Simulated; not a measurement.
# BeSeS3: from a guess to a relaxed structure

Aim: relax a trial structure of BeSeS3 and see where it ends.

Program: an electronic-structure code. Level of theory: DFT PBE, scalar-relativistic, plane waves, PAW. These are calculated values, not measurements.

### 1 The structure to begin with

Symmetry: Pm-3m, No. 221, cubic system. Conventional cell: a = 4.632 Å, b = 4.632 Å, c = 4.632 Å, α = 90.00°, β = 90.00°, γ = 90.00°. Be (site symmetry m-3m) has 6 S at 2.32 Å as nearest neighbours. Se (site symmetry m-3m) is surrounded by 12 S at 3.28 Å. Around S (site symmetry 4/mmm) lie 2 Be at 2.32 Å.

Coordinates:

```
Be Se S
1.0
     4.63220    0.00000    0.00000
     0.00000    4.63220    0.00000
     0.00000    0.00000    4.63220
Be Se S
1 1 3
Direct
  0.00000 0.00000 0.00000
  0.50000 0.50000 0.50000
  0.00000 0.00000 0.50000
  0.50000 0.00000 0.00000
  0.00000 0.50000 0.00000
```

A structure generator made this guess: species swapped into a database cell of CsAuBr3 (Pm-3m, No. 221), with Se on the Cs sites, Be on the Au sites and S on the Br sites. Its size is a rough estimate.

### 2 Probe: one point on a coarse mesh

Contents of input.yaml:

```yaml
crystal:
  lattice:
    - [4.63219659, 0.0, 0.0]
    - [0.0, 4.63219659, 0.0]
    - [0.0, 0.0, 4.63219659]
  atoms:
    - { symbol: Be, position: [0.0, 0.0, 0.0] }
    - { symbol: Se, position: [0.5, 0.5, 0.5] }
    - { symbol: S, position: [0.0, 0.0, 0.5] }
    - { symbol: S, position: [0.5, 0.0, 0.0] }
    - { symbol: S, position: [0.0, 0.5, 0.0] }
basis:
  ecutwfc: 420
kpoints:
  mp_grid: { grid: [4, 4, 4] }
hamiltonian:
  xc: pbe
scf:
  occupations: { method: gaussian, width: 0.1 }
  lower_state_search: "off"
output:
  forces: true
  stress: true
  eigenvalues: true
```

On the command line:

```console
$ dft run input.yaml --threads 1 --pin off --max-ram 2560MiB --backend cpu --events-out ev --progress --plain --runs-dir out
```

What it wrote, shortened:

```text
Warning: RAYON_NUM_THREADS=1 ignored (pool sized by the plan → 1); use --threads N
[...]
Pseudopotentials: kind: paw
Pseudopotential: Be, paw, valence charge 2, recommended cutoff 420 eV (normal), Be.paw
Pseudopotential: Se, paw, valence charge 16, recommended cutoff 420 eV (normal), Se.paw
Pseudopotential: S, paw, valence charge 6, recommended cutoff 420 eV (normal), S.paw
Functional definition: PBE
[...]
Crystal: 5 atoms, lattice volume = 99.394 Å³
Basis set: ecut = 420 eV, 1935 PW (Γ), exchange–correlation on 64×64×64 points (8 copies of the dense FFT grid, shifted against one another)
Bands: 23, of which v1, the nominal top of the filled ones, is band 18 counted from 1 (17 counted from 0)
Symmetry: 48 space group operations
Space group: Pm-3m (ITA 221), of the structure as read, at distance tolerance 4.6e-5 Å
k-points: 10 of 64
[...]
SCF iter   1: F=—  HF=-8264.920499 eV  |F-HF|=—  |Δ(HF+E_count)|=         —  Δρ=1.23e-3  dr2=1.88e-3  ethr=1.77e-3  ⟨swp⟩=7.3  Hψ=1134  notcnv=0
[...]
SCF iter   6: F=-8264.921340 eV  HF=-8264.921340 eV  |F-HF|=9.21e-9  |Δ(HF+E_count)|=   1.49e-7  Δρ=3.29e-6  dr2=1.05e-8  ethr=2.78e-10  ⟨swp⟩=5.9  Hψ=881  notcnv=0
[...]
SCF converged after 6 iterations
Free energy (F): -8264.921340 eV
[...]
E sigma→0 (E₀):  -8264.910127 eV
Entropy (-TS):   -0.022427 eV (-4.485 meV/atom)
Fermi energy:    5.354387 eV
[...]
--- Forces (eV/Å), atoms counted from 1 ---
  atom   1  Be    -0.00000000     0.00000000     0.00000000
  atom   2  Se     0.00000000     0.00000000     0.00000000
  atom   3  S      0.00000000     0.00000000     0.00000000
  atom   4  S     -0.00000000    -0.00000000     0.00000000
  atom   5  S      0.00000000    -0.00000000    -0.00000000
[...]
--- Stress (GPa, compression-positive) ---
       -9.743399       0.000000       0.000000
       -0.000000      -9.743399       0.000000
        0.000000       0.000000      -9.743399
  P = ⅓ Tr σ = -9.7434 GPa (-97.434 kbar)
--- Band table (eV; the first three rows and the last of 10) ---
  k-point 0: bands = ["-42.9327", "-42.9327", "-42.9321", "-42.9321", "-42.9321", "-8.5674", "-6.0959", "-5.6174", "-5.6174", "0.5936", "0.5936", "0.5936", "3.8848", "3.8848", "3.8848", "4.7091", "4.7091", "4.7091", "6.8529", "6.8529", "6.8529", "7.6489", "11.3930"]
[...]
```

Wall time 0.89 s (1 thread of Intel Xeon 6975P-C (Granite Rapids), shared host); peak memory 0.36 GiB.

From the probe: pressure -9.7 GPa, largest force 0.00 eV/Å, gap on this mesh none (metal). A guess like this is first relaxed loosely on the coarse mesh.

### 3 Coarse relaxation

input.yaml: that of step 2 with these lines changed.

```diff
@@ -24 +24,6 @@
   eigenvalues: true
+relax:
+  adjacent_minimum: "off"
+  f_tol: 0.04
+  max_steps: 70
+  cell: { stress_tol: 0.4 }
```

On the command line:

```console
$ dft run input.yaml --threads 1 --pin off --max-ram 2560MiB --backend cpu --events-out ev --progress --plain --runs-dir out
```

What it wrote:

```text
Warning: RAYON_NUM_THREADS=1 ignored (pool sized by the plan → 1); use --threads N
Engine: dft, x86_64-unknown-linux-gnu
[... 5 set-up lines as earlier in the session ...]
  parameter kappa = 0.804
  parameter beta = 0.06672455060314922
  exchange = pbe_x(kappa = kappa, mu = beta*pi^2/3)
  correlation = pbe_c(beta = beta)
Crystal: 5 atoms, lattice volume = 99.394 Å³
Basis set: ecut = 420 eV, 1935 PW (Γ), exchange–correlation on 64×64×64 points (8 copies of the dense FFT grid, shifted against one another)
Bands: 23, of which v1, the nominal top of the filled ones, is band 18 counted from 1 (17 counted from 0)
[... 2 set-up lines as earlier in the session ...]
k-points: 10 of 64
Non-local potential: Be, projectors of the file, l = 0: 2, l = 1: 2, l = 2: 1
Non-local potential: Se, projectors of the file, l = 0: 2, l = 1: 2, l = 2: 3, l = 3: 1
Non-local potential: S, projectors of the file, l = 0: 2, l = 1: 2, l = 2: 2
PAW form: soft (Blöchl's): semilocal exchange-correlation on the pseudo side does not see the compensation charge
PAW one-centre angular grid: Be, 110 points (default); XC on 64 Gauss nodes
PAW one-centre angular grid: Se, 590 points (default); XC on 64 Gauss nodes
PAW one-centre angular grid: S, 110 points (default); XC on 64 Gauss nodes
Initial density: superposition of atomic densities (neutral atoms: chi_scale 0, normalization atom), corrected by the library's trained network
Initial wavefunctions: pseudopotential atomic-orbital guess
Functional: x = pbe(κ = 0.804, μ = 0.2195149727645171), c = pbe(β = 0.06672455060314922)
SCF iter   1: F=—  HF=-8264.920499 eV  |F-HF|=—  |Δ(HF+E_count)|=         —  Δρ=1.23e-3  dr2=1.88e-3  ethr=1.77e-3  ⟨swp⟩=7.3  Hψ=1134  notcnv=0
preconditioner: auto → Kerker (q_TF=auto, 2.303 Å⁻¹)  [metal: Δε(μ)=0.089 eV  Ē_g=7.859 eV  σ=0.100 eV  W_gap=0.45  n_scr=18 (ndim 8)  ℏωp=19.0 eV  f_vac=0.000  D(μ)=4.52/eV (n_scr^D=32)]
SCF iter   2: F=—  HF=-8264.920815 eV  |F-HF|=—  |Δ(HF+E_count)|=   3.16e-4  Δρ=6.64e-4  dr2=5.41e-4  ethr=5.22e-6  ⟨swp⟩=2.1  Hψ=366  notcnv=0
SCF iter   3: F=—  HF=-8264.920950 eV  |F-HF|=—  |Δ(HF+E_count)|=   1.35e-4  Δρ=1.16e-4  dr2=1.77e-5  ethr=1.50e-6  ⟨swp⟩=2.5  Hψ=341  notcnv=0
SCF iter   4: F=—  HF=-8264.921340 eV  |F-HF|=—  |Δ(HF+E_count)|=   3.89e-4  Δρ=3.85e-5  dr2=2.21e-6  ethr=4.91e-8  ⟨swp⟩=2.0  Hψ=383  notcnv=0
SCF iter   5: F=—  HF=-8264.921340 eV  |F-HF|=—  |Δ(HF+E_count)|=   3.11e-7  Δρ=1.38e-5  dr2=2.33e-7  ethr=6.13e-9  ⟨swp⟩=2.0  Hψ=378  notcnv=0
SCF iter   6: F=-8264.921340 eV  HF=-8264.921340 eV  |F-HF|=9.21e-9  |Δ(HF+E_count)|=   1.49e-7  Δρ=3.29e-6  dr2=1.05e-8  ethr=2.78e-10  ⟨swp⟩=5.9  Hψ=881  notcnv=0
SCF 1 converged in 6 iterations: F = -8264.921340 eV  dr2 = 1.05e-8
relax step   1: F+E_penalty+E_count = -8264.92134008 eV  Δ(F+E_penalty+E_count) = +0.000e0 eV  max|allowed force component| = 2.202e-30 eV/Å  Δτ_max = 0.0000 Å  P = -9.743 GPa  Ω = 99.394 Å³  (6 SCF iters, dr2 threshold 1.00e-7 eV, accepted)
Crystal: 5 atoms, lattice volume = 85.555 Å³
Basis set: ecut = 420 eV, 1743 PW (Γ), exchange–correlation on 64×64×64 points (8 copies of the dense FFT grid, shifted against one another)
Initial density: handed on by an earlier stage of this run
Initial wavefunctions: those handed on with the density
iter 1 solved again at ethr=7.46e-4 eV; its pass at ethr=3.10e-3 eV (dr2=2.69e-1 eV) is discarded
SCF iter   1: F=—  HF=-8265.595578 eV  |F-HF|=—  |Δ(HF+E_count)|=         —  Δρ=9.93e-3  dr2=2.71e-1  ethr=7.46e-4  ⟨swp⟩=1.0  Hψ=1240  notcnv=0
preconditioner: auto → Resta (q_TF=auto, 2.362 Å⁻¹)  ε∞=6.8  [insulator: Δε(μ)=0.140 eV  Ē_g=8.483 eV  σ=0.100 eV  W_gap=0.60  n_scr=18 (ndim 8)  ℏωp=20.5 eV  f_vac=0.000  D(μ)=2.61/eV (n_scr^D=18)  ε∞_Penn≈6.8]
SCF iter   2: F=—  HF=-8265.548641 eV  |F-HF|=—  |Δ(HF+E_count)|=   4.69e-2  Δρ=5.44e-3  dr2=8.84e-2  ethr=7.46e-4  ⟨swp⟩=2.0  Hψ=245  notcnv=0
SCF iter   3: F=—  HF=-8265.529677 eV  |F-HF|=—  |Δ(HF+E_count)|=   1.90e-2  Δρ=2.11e-3  dr2=3.17e-3  ethr=2.45e-4  ⟨swp⟩=2.1  Hψ=367  notcnv=0
SCF iter   4: F=—  HF=-8265.529463 eV  |F-HF|=—  |Δ(HF+E_count)|=   2.15e-4  Δρ=7.52e-4  dr2=9.83e-4  ethr=8.82e-6  ⟨swp⟩=2.2  Hψ=472  notcnv=0
SCF iter   5: F=—  HF=-8265.529275 eV  |F-HF|=—  |Δ(HF+E_count)|=   1.87e-4  Δρ=4.48e-4  dr2=3.34e-4  ethr=2.73e-6  ⟨swp⟩=1.5  Hψ=253  notcnv=0
SCF iter   6: F=—  HF=-8265.529517 eV  |F-HF|=—  |Δ(HF+E_count)|=   2.42e-4  Δρ=9.19e-5  dr2=1.18e-5  ethr=9.28e-7  ⟨swp⟩=1.0  Hψ=226  notcnv=0
SCF iter   7: F=-8265.529515 eV  HF=-8265.529515 eV  |F-HF|=1.41e-8  |Δ(HF+E_count)|=   1.86e-6  Δρ=9.43e-6  dr2=1.04e-7  ethr=1.39e-9  ⟨swp⟩=4.4  Hψ=1116  notcnv=0
SCF 2 converged in 7 iterations: F = -8265.529515 eV  dr2 = 1.04e-7
relax step   2: F+E_penalty+E_count = -8265.52951516 eV  Δ(F+E_penalty+E_count) = -6.082e-1 eV  max|allowed force component| = 1.098e-30 eV/Å  Δτ_max = 0.0000 Å  P = -3.354 GPa  Ω = 85.555 Å³  energy of the carried Pulay correction = +6.615e-4 eV  (7 SCF iters, dr2 threshold 5.00e-7 eV, accepted)
Crystal: 5 atoms, lattice volume = 79.740 Å³
Basis set: ecut = 420 eV, 1551 PW (Γ), exchange–correlation on 64×64×64 points (8 copies of the dense FFT grid, shifted against one another)
iter 1 solved again at ethr=2.11e-4 eV; its pass at ethr=3.10e-3 eV (dr2=7.59e-2 eV) is discarded
SCF iter   1: F=—  HF=-8265.584525 eV  |F-HF|=—  |Δ(HF+E_count)|=         —  Δρ=5.60e-3  dr2=7.66e-2  ethr=2.11e-4  ⟨swp⟩=1.0  Hψ=1224  notcnv=0
preconditioner: auto → Kerker (q_TF=auto, 2.390 Å⁻¹)  [metal: Δε(μ)=0.104 eV  Ē_g=8.830 eV  σ=0.100 eV  W_gap=0.46  n_scr=18 (ndim 8)  ℏωp=21.2 eV  f_vac=0.000  D(μ)=3.81/eV (n_scr^D=32)]
SCF iter   2: F=—  HF=-8265.573220 eV  |F-HF|=—  |Δ(HF+E_count)|=   1.13e-2  Δρ=3.19e-3  dr2=2.83e-2  ethr=2.11e-4  ⟨swp⟩=1.0  Hψ=230  notcnv=0
SCF iter   3: F=—  HF=-8265.567265 eV  |F-HF|=—  |Δ(HF+E_count)|=   5.95e-3  Δρ=1.01e-3  dr2=4.94e-4  ethr=7.86e-5  ⟨swp⟩=2.0  Hψ=293  notcnv=0
SCF iter   4: F=—  HF=-8265.567384 eV  |F-HF|=—  |Δ(HF+E_count)|=   1.18e-4  Δρ=2.02e-4  dr2=6.35e-5  ethr=1.37e-6  ⟨swp⟩=2.1  Hψ=371  notcnv=0
SCF iter   5: F=—  HF=-8265.567346 eV  |F-HF|=—  |Δ(HF+E_count)|=   3.79e-5  Δρ=9.12e-5  dr2=1.04e-5  ethr=1.76e-7  ⟨swp⟩=2.1  Hψ=390  notcnv=0
SCF iter   6: F=—  HF=-8265.567346 eV  |F-HF|=—  |Δ(HF+E_count)|=   2.63e-8  Δρ=5.14e-5  dr2=3.67e-6  ethr=2.90e-8  ⟨swp⟩=2.1  Hψ=395  notcnv=0
SCF iter   7: F=-8265.567346 eV  HF=-8265.567346 eV  |F-HF|=2.34e-8  |Δ(HF+E_count)|=   5.46e-8  Δρ=1.09e-5  dr2=1.33e-7  ethr=1.39e-9  ⟨swp⟩=3.1  Hψ=800  notcnv=0
SCF 3 converged in 7 iterations: F = -8265.567346 eV  dr2 = 1.33e-7
relax step   3: F+E_penalty+E_count = -8265.56734602 eV  Δ(F+E_penalty+E_count) = -3.783e-2 eV  max|allowed force component| = 5.456e-31 eV/Å  Δτ_max = 0.0000 Å  P = +1.591 GPa  Ω = 79.740 Å³  energy of the carried Pulay correction = +9.700e-4 eV  (7 SCF iters, dr2 threshold 5.00e-7 eV, accepted)
Crystal: 5 atoms, lattice volume = 81.522 Å³
Basis set: ecut = 420 eV, 1575 PW (Γ), exchange–correlation on 64×64×64 points (8 copies of the dense FFT grid, shifted against one another)
iter 1 solved again at ethr=3.09e-5 eV; its pass at ethr=3.10e-3 eV (dr2=1.11e-2 eV) is discarded
SCF iter   1: F=—  HF=-8265.577024 eV  |F-HF|=—  |Δ(HF+E_count)|=         —  Δρ=2.10e-3  dr2=1.11e-2  ethr=3.09e-5  ⟨swp⟩=1.0  Hψ=1200  notcnv=0
preconditioner: auto → Kerker (q_TF=auto, 2.381 Å⁻¹)  [metal: Δε(μ)=0.041 eV  Ē_g=8.726 eV  σ=0.100 eV  W_gap=0.22  n_scr=18 (ndim 8)  ℏωp=21.0 eV  f_vac=0.000  D(μ)=5.41/eV (n_scr^D=56)]
SCF iter   2: F=—  HF=-8265.575691 eV  |F-HF|=—  |Δ(HF+E_count)|=   1.33e-3  Δρ=1.12e-3  dr2=3.64e-3  ethr=3.07e-5  ⟨swp⟩=1.0  Hψ=230  notcnv=0
SCF iter   3: F=—  HF=-8265.575044 eV  |F-HF|=—  |Δ(HF+E_count)|=   6.47e-4  Δρ=2.75e-4  dr2=1.13e-4  ethr=1.01e-5  ⟨swp⟩=1.0  Hψ=230  notcnv=0
SCF iter   4: F=—  HF=-8265.575234 eV  |F-HF|=—  |Δ(HF+E_count)|=   1.90e-4  Δρ=6.13e-5  dr2=3.83e-6  ethr=3.13e-7  ⟨swp⟩=2.7  Hψ=412  notcnv=0
SCF iter   5: F=—  HF=-8265.575232 eV  |F-HF|=—  |Δ(HF+E_count)|=   2.12e-6  Δρ=2.73e-5  dr2=6.05e-7  ethr=1.06e-8  ⟨swp⟩=2.0  Hψ=383  notcnv=0
SCF iter   6: F=-8265.575232 eV  HF=-8265.575232 eV  |F-HF|=9.28e-9  |Δ(HF+E_count)|=   2.74e-7  Δρ=6.31e-6  dr2=3.97e-8  ethr=1.39e-9  ⟨swp⟩=4.9  Hψ=825  notcnv=0
SCF 4 converged in 6 iterations: F = -8265.575232 eV  dr2 = 3.97e-8
relax step   4: F+E_penalty+E_count = -8265.57523185 eV  Δ(F+E_penalty+E_count) = -7.886e-3 eV  max|allowed force component| = 5.621e-31 eV/Å  Δτ_max = 0.0000 Å  P = -0.123 GPa  Ω = 81.522 Å³  energy of the carried Pulay correction = +8.733e-4 eV  (6 SCF iters, dr2 threshold 5.00e-7 eV, accepted)
Basis set: ecut = 420 eV, 1575 PW (Γ), exchange–correlation on 60×60×60 points (8 copies of the dense FFT grid, shifted against one another)
Initial wavefunctions: pseudopotential atomic-orbital guess (no wavefunctions were taken with the density)
iter 1 solved again at ethr=5.70e-8 eV; its pass at ethr=3.10e-3 eV (dr2=2.05e-5 eV) is discarded
SCF iter   1: F=—  HF=-8265.574159 eV  |F-HF|=—  |Δ(HF+E_count)|=         —  Δρ=6.79e-5  dr2=4.64e-7  ethr=5.70e-8  ⟨swp⟩=3.0  Hψ=1768  notcnv=0
preconditioner: auto → Kerker (q_TF=auto, 2.381 Å⁻¹)  [metal: Δε(μ)=0.042 eV  Ē_g=8.730 eV  σ=0.100 eV  W_gap=0.23  n_scr=18 (ndim 8)  ℏωp=21.0 eV  f_vac=0.000  D(μ)=5.06/eV (n_scr^D=56)]
SCF iter   2: F=—  HF=-8265.574426 eV  |F-HF|=—  |Δ(HF+E_count)|=   2.67e-4  Δρ=3.85e-5  dr2=2.33e-7  ethr=1.29e-9  ⟨swp⟩=2.0  Hψ=405  notcnv=0
SCF iter   3: F=—  HF=-8265.574427 eV  |F-HF|=—  |Δ(HF+E_count)|=   8.33e-7  Δρ=1.29e-5  dr2=3.35e-8  ethr=6.46e-10  ⟨swp⟩=2.5  Hψ=348  notcnv=0
iter 4 did not close the SCF: its close was put off for the readings that it lacked (scf_convergence_deferred on its scf_iter line)
SCF iter   4: F=-8265.574427 eV  HF=-8265.574427 eV  |F-HF|=3.06e-10  |Δ(HF+E_count)|=   8.18e-8  Δρ=1.67e-6  dr2=2.43e-9  ethr=9.30e-11  ⟨swp⟩=2.1  Hψ=355  notcnv=0
iter 5 did not close the SCF: its close was put off for the readings that it lacked (scf_convergence_deferred on its scf_iter line)
SCF iter   5: F=-8265.574427 eV  HF=-8265.574427 eV  |F-HF|=4.00e-11  |Δ(HF+E_count)|=  4.49e-10  Δρ=3.13e-7  dr2=1.20e-10  ethr=6.75e-12  ⟨swp⟩=2.8  Hψ=418  notcnv=0
SCF iter   6: F=-8265.574427 eV  HF=-8265.574427 eV  |F-HF|=3.64e-12  |Δ(HF+E_count)|=  7.46e-11  Δρ=7.08e-8  dr2=3.70e-12  ethr=1.00e-12  ⟨swp⟩=2.0  Hψ=687  notcnv=0
SCF 5 converged in 6 iterations: F = -8265.574427 eV  dr2 = 3.70e-12
relax step   5: F+E_penalty+E_count = -8265.57442681 eV  Δ(F+E_penalty+E_count) = +8.050e-4 eV  max|allowed force component| = 5.325e-31 eV/Å  Δτ_max = 0.0000 Å  P = -0.126 GPa  Ω = 81.522 Å³  stress off target by 1.26e-1 GPa  SCF on the basis re-selected at this cell (its energy is not comparable with the rows above)  (6 SCF iters)
basis re-selected at this cell: Δ(F+E_penalty+E_count) = +8.050e-4 eV, ΔP = -0.002 GPa vs the last step (what re-selecting the basis moved, of the pressure what is left beyond the Pulay correction that the steps carried, after the strain that the cell walked since its last selection, with what the two solves' SCF thresholds leave and, on support functions, any second-order correction that the steps lacked; it is no measure of the basis error at this ecutwfc). The dense FFT grid was sized anew with the basis: this SCF ran on 30×30×30 points, the steps before it on 32×32×32, so part of this shift can come from that change (see relax.cell in the input reference). This SCF's stress stands 1.26e-1 GPa from its target on what of the cell is left free (relax.cell.stress_tol is 4.00e-1 GPa) and its largest allowed force component is 5.32e-31 eV/Å (relax.f_tol is 4.00e-2 eV/Å): within both
SCF converged after 6 iterations
Free energy (F): -8265.574427 eV
Harris-Foulkes:  -8265.574427 eV  (|F-HF|=3.64e-12)
Internal energy: -8265.549129 eV  (E = F + TS)
E sigma→0 (E₀):  -8265.561778 eV
Entropy (-TS):   -0.025298 eV (-5.060 meV/atom)
Fermi energy:    8.056374 eV
--- Per-component energies (eV) ---
  E_band       = -349.895322
  E_kinetic    = 451.486511
  E_local      = -2745.945147  (includes V_loc(G=0)·N_el)
  E_nonlocal   = -502.055242
  E_hartree    = 1311.578594
  E_xc         = -411.079939
  E_vxc        = -375.963315  (∫ρ·V_xc dr)
  E_paw        = -3773.042882  (= ΣΔE_a)
  E_vpaw       = 199.425284  (= ΣTr[D̂ρ^β])
  E_aug_tail   = -0.000565  (compensation charges beyond the density's cutoff)
  E_ewald      = -2596.490459
  E_smearing   = -0.025298  (= −TS)
  E_closure    = 0.000000  (closes the sum)
  Σ components = -8265.574427   (vs F -8265.574427, Δ=0.00e0)
--- Forces (eV/Å), atoms counted from 1 ---
  atom   1  Be     0.00000000     0.00000000    -0.00000000
  atom   2  Se    -0.00000000     0.00000000    -0.00000000
  atom   3  S      0.00000000    -0.00000000    -0.00000000
  atom   4  S      0.00000000    -0.00000000     0.00000000
  atom   5  S      0.00000000    -0.00000000    -0.00000000
  max |Σ_I F_I| component: 6.25e-31 eV/Å
--- Stress (GPa, compression-positive) ---
       -0.125544       0.000000      -0.000000
        0.000000      -0.125544      -0.000000
       -0.000000      -0.000000      -0.125544
  P = ⅓ Tr σ = -0.1255 GPa (-1.255 kbar)
--- Band table (eV; the first three rows and the last of 10) ---
  k-point 0: bands = ["-40.5209", "-40.5209", "-40.5204", "-40.5204", "-40.5204", "-7.3671", "-3.5525", "-3.1609", "-3.1609", "1.9501", "1.9501", "1.9501", "6.1733", "6.1733", "6.1733", "7.1456", "7.1456", "7.1456", "10.1380", "10.1380", "10.1380", "10.7428", "13.5679"]
  k-point 1: bands = ["-40.5209", "-40.5209", "-40.5204", "-40.5204", "-40.5204", "-6.9896", "-4.3451", "-3.3732", "-3.1151", "2.3038", "2.3038", "3.3473", "5.4832", "5.4832", "5.6908", "6.5819", "7.1155", "7.1155", "8.9112", "9.4814", "9.4814", "11.7947", "14.1895"]
  k-point 2: bands = ["-40.5209", "-40.5209", "-40.5204", "-40.5204", "-40.5204", "-5.9134", "-5.8930", "-3.3501", "-3.0679", "2.9123", "2.9123", "4.4308", "4.4308", "4.6554", "6.1233", "6.4864", "6.5581", "7.5980", "7.5980", "8.6285", "8.6285", "13.7837", "14.7087"]
  k-point 9: bands = ["-40.5208", "-40.5208", "-40.5204", "-40.5204", "-40.5204", "-4.5684", "-4.4737", "-4.4737", "-4.4737", "0.1629", "2.0773", "2.0773", "2.0773", "8.0851", "8.0851", "9.1058", "9.1058", "9.1058", "9.6192", "9.6192", "9.6192", "12.9906", "12.9906"]
--- Relaxed structure (4 steps of the walk, 4 accepted, 1 SCFs on fresh bases) ---
  F+E_penalty+E_count = -8265.57442681 eV   max|allowed force component| = 5.325e-31 eV/Å   (the final SCF, on the basis selected at the relaxed cell)
  cell:  # Å, volume = 81.5224 Å³
    - [4.3360299518915, 1.1555579666323415e-33, -5.1358131850326295e-34]
    - [1.1555579666323415e-33, 4.3360299518915, 5.1358131850326295e-34]
    - [-1.5407439555097887e-33, 5.1358131850326295e-34, 4.3360299518915]
  atoms:
    - { symbol: Be, position: [-8.87842910413911e-37, -3.594681051923059e-36, -8.661882052825238e-37] }
    - { symbol: Se, position: [0.5, 0.5, 0.5] }
    - { symbol: S, position: [-8.878429104153632e-37, 1.1753091210425575e-35, 0.5] }
    - { symbol: S, position: [0.5, -2.9721082793759955e-36, 1.7323764105649837e-36] }
    - { symbol: S, position: [-4.547488077735239e-37, 0.5, 8.66188205282139e-37] }
```

Wall time 5.7 s (1 thread of Intel Xeon 6975P-C (Granite Rapids), shared host); peak memory 0.38 GiB.

Relaxation path:

```csv
step,E - E(step 1) (eV/cell),largest force component (eV/Å),pressure (GPa),volume (Å³)
1,0.0000,0.0000,-9.74,99.39
2,-0.6082,0.0000,-3.35,85.55
3,-0.6460,0.0000,1.59,79.74
4,-0.6539,0.0000,-0.12,81.52
5,-0.6531,0.0000,-0.13,81.52
```

Step 1 is the start. Step 5 repeats the geometry before it on a plane-wave basis chosen anew for that cell, so its energy need not be comparable with the rows above.

|  | before | after | change |
| --- | --- | --- | --- |
| a (Å) | 4.632 | 4.336 | -6.4 % |
| b (Å) | 4.632 | 4.336 | -6.4 % |
| c (Å) | 4.632 | 4.336 | -6.4 % |
| volume (Å³/atom) | 19.88 | 16.30 | -18.0 % |
| shortest distance (Å) | 2.316 | 2.168 | -6.4 % |
| space group (0.01 Å) | Pm-3m | Pm-3m | same |

Forces and stress were held to the start's 48 operations: a distortion of lower symmetry was not tested.

(Continued in part 2 of 2.)
